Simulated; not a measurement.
# Ti4Al7As3: the cost of one run

Computed with an electronic-structure code (DFT PBEsol, scalar-relativistic, plane waves, PAW, unless a step's input says otherwise).

5 further runs of the same task are left out: 5 set aside as unsound or not needed. Runs told in other sessions of the task aren't counted.

## (1) The starting structure

It takes space group F-43m (No. 216, cubic). Conventional cell: a = 5.675 Å, b = 5.675 Å, c = 5.675 Å, α = 90.00°, β = 90.00°, γ = 90.00°. Around Al (site symmetry -43m) lie 4 As at 2.46 Å. As (site symmetry -43m) is surrounded by 4 Al at 2.46 Å.

Coordinates:

```cif
data_structure
_symmetry_space_group_name_H-M 'P 1'
_symmetry_Int_Tables_number 1
_cell_length_a 4.0125
_cell_length_b 4.0125
_cell_length_c 4.0125
_cell_angle_alpha 60.000
_cell_angle_beta 60.000
_cell_angle_gamma 60.000
_cell_volume 45.68
loop_
_atom_site_label
_atom_site_type_symbol
_atom_site_fract_x
_atom_site_fract_y
_atom_site_fract_z
_atom_site_occupancy
Al1 Al 0.00000 0.00000 0.00000 1
As1 As 0.75000 0.75000 0.75000 1
```

It is the result of an earlier relaxation at this level (volume 22.84 Å³/atom; gap on the mesh: 1.34 eV).

## (2) Building the stack

8 atoms of TiAl (110) lie on 6 atoms of AlAs (100), with vacuum above and below. The planes that meet are Al and TiAl. The film is shifted by (0.5, 0.5) of the plane's vectors.

The stack as built. Layers, bottom to top:

```csv
plane,atoms per cell,height over the lowest (Å)
1,As,0.00
2,Al,1.42
3,As,2.84
4,Al,4.26
5,As,5.67
6,Al,7.09
7,TiAl,9.58
8,TiAl,11.55
9,TiAl,13.52
10,TiAl,15.49
```

## (3) Relaxing the stack

input.yaml

```yaml
crystal:
  lattice:
    - [4.0125456545, 0.0, 0.0]
    - [0.0, 4.0125456545, 0.0]
    - [0.0, 0.0, 30.4905551726]
  atoms:
    - { symbol: As, position: [0.0, 0.5, 0.2459778104] }
    - { symbol: Al, position: [0.5, 0.5, 0.2925053044] }
    - { symbol: As, position: [0.5, 0.0, 0.3390327983] }
    - { symbol: Al, position: [0.0, 0.0, 0.3855602923] }
    - { symbol: As, position: [0.0, 0.5, 0.4320877862] }
    - { symbol: Al, position: [0.5, 0.5, 0.4786152801] }
    - { symbol: Ti, position: [0.0, 0.0, 0.5602799132] }
    - { symbol: Al, position: [0.5, 0.5, 0.5602799132] }
    - { symbol: Ti, position: [0.4995038259, 0.0, 0.624860672] }
    - { symbol: Al, position: [0.9995038259, 0.5, 0.624860672] }
    - { symbol: Ti, position: [0.9990076518, 0.0, 0.6894414308] }
    - { symbol: Al, position: [0.4990076518, 0.5, 0.6894414308] }
    - { symbol: Ti, position: [0.4985114777, 0.0, 0.7540221896] }
    - { symbol: Al, position: [0.9985114776, 0.5, 0.7540221896] }
basis:
  ecutwfc: 420
kpoints:
  mp_grid: { grid: [9, 9, 1] }
hamiltonian:
  xc: pbesol
scf:
  occupations: { method: gaussian, width: 0.1 }
output:
  forces: true
  eigenvalues: true
  populations: true
  write_density: true
  write_potential: true
  elf: true
  volumetric_format: npy
relax:
  adjacent_minimum: "off"
  f_tol: 0.03
  max_steps: 70
efield:
  axis: 3
  dipole_correction: true
  ramp_width: 0.04
```

Run with:

```
$ dft run input.yaml --threads 4 --pin off --max-ram 10240MiB --backend cpu --events-out ev --progress --plain --runs-dir out
```

**Question.** How long does this run take on 4 threads of Arm Neoverse V1, shared host, and how much memory does it need?

About 13 min, with a peak of 1.4 GiB.
